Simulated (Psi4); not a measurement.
**CCSD/def2-TZVP (core potential) run of ICl (SMILES ClI)**

Aim: the vertical ionisation energy of ICl at CCSD/def2-TZVP (core potential), from 2 runs. 

The calculation is run with Psi4 1.11.

3 further runs of the same task are left out: 3 set aside as unsound or not needed.

## Step 1: The structure to begin with

The species is ICl (2 atoms), meant as a singlet with charge 0. SMILES: `ClI`. The coordinates come from a PBE0-D4/def2-TZVP relaxation.

Bond lengths: Cl1–I2 2.312 Å.

## Step 2: A single-point energy at CCSD/def2-TZVP (core potential)

File cli.dat:

```
memory 2200 mb

molecule geom {
  0 1
  Cl     0.00000000     0.00000000    -0.00487549
  I      0.00000000     0.00000000     4.36356659
  units au
  symmetry c1
}

set {
  puream true
  e_convergence 1e-09
  d_convergence 1e-08
  scf_type pk
  num_frozen_docc 9
}

e_tot, wfn = energy("ccsd/def2-TZVP", return_wfn=True)
```

Command:

```console
$ psi4 -i cli.dat -o cli.out -n 1
```

cli.out:

```text
[...]
    !!!  WARNING: ECP capability is in beta. Please check occupations closely.  !!!
[...]
  Running in c1 symmetry.
[...]
  Nuclear repulsion =   97.288688327990840
[...]
  Multiplicity = 1
[...]
  Nalpha       = 21
  Nbeta        = 21
[...]
    Number of basis functions: 87
[...]
   @RHF iter   1:  -756.09957607364379   -2.91421e+00   5.35899e-03 DIIS/ADIIS
[...]
   @RHF iter  11:  -756.16562294582320   -9.43601e-12   5.10424e-09 DIIS
[...]
    Orbital Energies [Eh]
    ---------------------
    Doubly Occupied:
       1A   -104.861428     2A    -10.587958     3A     -8.054657
       4A     -8.052790     5A     -8.052790     6A     -7.785066
       7A     -5.643181     8A     -5.627749     9A     -5.627749
      10A     -2.339604    11A     -2.332691    12A     -2.332691
      13A     -2.315670    14A     -2.315670    15A     -1.119251
      16A     -0.888836    17A     -0.531806    18A     -0.511018
      19A     -0.511018    20A     -0.386105    21A     -0.386105
[...]
  @RHF Final Energy:  -756.16562294582320
   => Energetics <=
    Nuclear Repulsion Energy =             97.2886883279908403
    One-Electron Energy =               -1346.3809554045606092
    Two-Electron Energy =                 492.9266441307464106
    Total Energy =                       -756.1656229458233156
[...]
 Multipole Moments:
 ------------------------------------------------------------------------------------
     Multipole            Electronic (a.u.)      Nuclear  (a.u.)        Total (a.u.)
 ------------------------------------------------------------------------------------
 L = 1.  Multiply by 2.5417464519 to convert [e a0] to [Debye]
 Dipole X            :          0.0000001            0.0000000            0.0000001
 Dipole Y            :          0.0000001            0.0000000            0.0000001
 Dipole Z            :         35.1484382          -34.6282318            0.5202063
 Magnitude           :                                                    0.5202063
[...]
      * MP2 total energy                      = -756.844242769763468
[...]
      * CCSD total energy                     = -756.834270369823912
[...]
```

It took 22 s on 1 thread of Intel Xeon Platinum 8259CL at 2.50GHz (Skylake/Cascade Lake), shared host; peak memory 0.54 GiB.

## Step 3: The doublet cation at the same level

File job.json:

```json
{
 "schema_name": "qcschema_input",
 "schema_version": 1,
 "molecule": {
  "schema_name": "qcschema_molecule",
  "schema_version": 2,
  "symbols": ["Cl", "I"],
  "geometry": [0.0, 0.0, -0.00487549, 0.0, 0.0, 4.36356659],
  "molecular_charge": 1,
  "molecular_multiplicity": 2,
  "fix_symmetry": "c1"
 },
 "driver": "energy",
 "model": {
  "method": "ccsd",
  "basis": "def2-TZVP"
 },
 "keywords": {
  "reference": "uhf",
  "puream": true,
  "e_convergence": 1e-09,
  "d_convergence": 1e-08,
  "scf_type": "pk",
  "num_frozen_docc": 9,
  "maxiter": 100
 }
}
```

Command:

```console
$ psi4 --qcschema job.json -n 1 --memory 2200MB
```

stdout:

```text
[...]
    !!!  WARNING: ECP capability is in beta. Please check occupations closely.  !!!
[...]
  Running in c1 symmetry.
[...]
  Nuclear repulsion =   97.288688327990840
[...]
  Multiplicity = 2
[...]
  Nalpha       = 21
  Nbeta        = 20
[...]
    Number of basis functions: 87
[...]
   @UHF iter   1:  -755.76524770427932   -2.57988e+00   4.21731e-03 DIIS/ADIIS
[...]
   @UHF iter  17:  -755.81267354102988   -4.66116e-12   6.14533e-09 DIIS
[...]
   @S^2 Observed:                7.664606012E-01
[...]
    Orbital Energies [Eh]
    ---------------------
    Alpha Occupied:
       1A   -105.121175     2A    -10.844913     3A     -8.311947
       4A     -8.309193     5A     -8.308621     6A     -8.103665
       7A     -5.961506     8A     -5.953085     9A     -5.938172
      10A     -2.656535    11A     -2.655518    12A     -2.639442
      13A     -2.636968    14A     -2.632651    15A     -1.374766
      16A     -1.198263    17A     -0.789969    18A     -0.784743
      19A     -0.759084    20A     -0.695038    21A     -0.657613
    Alpha Virtual:
      22A     -0.247008    23A      0.034752    24A      0.034827
      25A      0.053263    26A      0.058565    27A      0.061912
[...]
  @UHF Final Energy:  -755.81267354102988
   => Energetics <=
    Nuclear Repulsion Energy =             97.2886883279908403
    One-Electron Energy =               -1334.4977398957125843
    Two-Electron Energy =                 481.3963780266917638
    Total Energy =                       -755.8126735410298807
  UHF NO Occupations:
  HONO-2 :   19  A 1.9970653
  HONO-1 :   20  A 1.9966323
[...]
 Multipole Moments:
 ------------------------------------------------------------------------------------
     Multipole            Electronic (a.u.)      Nuclear  (a.u.)        Total (a.u.)
 ------------------------------------------------------------------------------------
 L = 1.  Multiply by 2.5417464519 to convert [e a0] to [Debye]
 Dipole X            :          0.0000000            0.0000000            0.0000000
 Dipole Y            :          0.0000000            0.0000000            0.0000000
 Dipole Z            :         35.0107725          -34.6282318            0.3825407
 Magnitude           :                                                    0.3825407
[...]
      * MP2 total energy                      = -756.464012484042200
[...]
      * CCSD total energy                     = -756.459633264217814
[...]
```

The result, in JSON:

```text
{
 "driver": "energy",
 "model": {
  "method": "ccsd",
  "basis": "def2-TZVP"
 },
 "success": true,
 "return_result": -756.4596332642178,
 "properties": {
  "calcinfo_nbasis": 87,
  "calcinfo_nmo": 87,
  "calcinfo_nalpha": 21,
  "calcinfo_nbeta": 20,
  "calcinfo_natom": 2,
  "nuclear_repulsion_energy": 97.28868832799084,
  "return_energy": -756.4596332642178,
  "scf_one_electron_energy": -1334.4977398957126,
  "scf_two_electron_energy": 481.39637802669176,
  "scf_dipole_moment": [1.9632043266570275e-08, 3.65516021608619e-08, 0.3825406665478681],
  "scf_total_energy": -755.8126735410299,
  "scf_iterations": 17,
  "mp2_same_spin_correlation_energy": -0.21910895009914047,
  "mp2_opposite_spin_correlation_energy": -0.43222999291172026,
  "mp2_singles_energy": -9.460069166215784e-28,
  "mp2_doubles_energy": -0.6513389430108607,
  "mp2_correlation_energy": -0.6513389430108607,
  "mp2_total_energy": -756.4640124840422,
  "ccsd_same_spin_correlation_energy": -0.19701935113650376,
  "ccsd_opposite_spin_correlation_energy": -0.4499403720498983,
  "ccsd_singles_energy": -1.7671797009843086e-15,
  "ccsd_doubles_energy": -0.646959723186402,
  "ccsd_correlation_energy": -0.6469597231864038,
  "ccsd_total_energy": -756.4596332642178,
  "ccsd_iterations": 21
 }
}
```

It took 75 s on 1 thread of Intel Xeon Platinum 8259CL at 2.50GHz (Skylake/Cascade Lake), shared host; peak memory 0.57 GiB.

## Step 4: Outcome

At CCSD/def2-TZVP (core potential), 9 core orbitals frozen:

| quantity | value |
| --- | --- |
| singlet ICl: total energy | -756.83427 Eh |
| singlet ICl: HOMO energy (Hartree–Fock orbitals) | -10.51 eV |
| singlet ICl: LUMO energy (Hartree–Fock orbitals) | 0.11 eV |
| singlet ICl: HOMO–LUMO gap (Hartree–Fock orbitals) | 10.62 eV |
| singlet ICl: correlation energy (9 core orbitals frozen) | -668.6 mEh |
| singlet ICl: T1 diagnostic | 0.008 |
| doublet cation: total energy | -756.45963 Eh |
| doublet cation: HOMO energy (Hartree–Fock orbitals) (highest over α and β) | -17.53 eV |
| doublet cation: LUMO energy (Hartree–Fock orbitals) (lowest over α and β) | -8.69 eV |
| doublet cation: correlation energy (9 core orbitals frozen) | -647.0 mEh |
| doublet cation: ⟨S²⟩ of the reference determinant | 0.766 |
| doublet cation: T1 diagnostic | 0.037 |
| vertical ionisation energy (to the doublet cation) | 10.194 eV |

The vertical ionisation energy comes to 10.19 eV (984 kJ/mol).
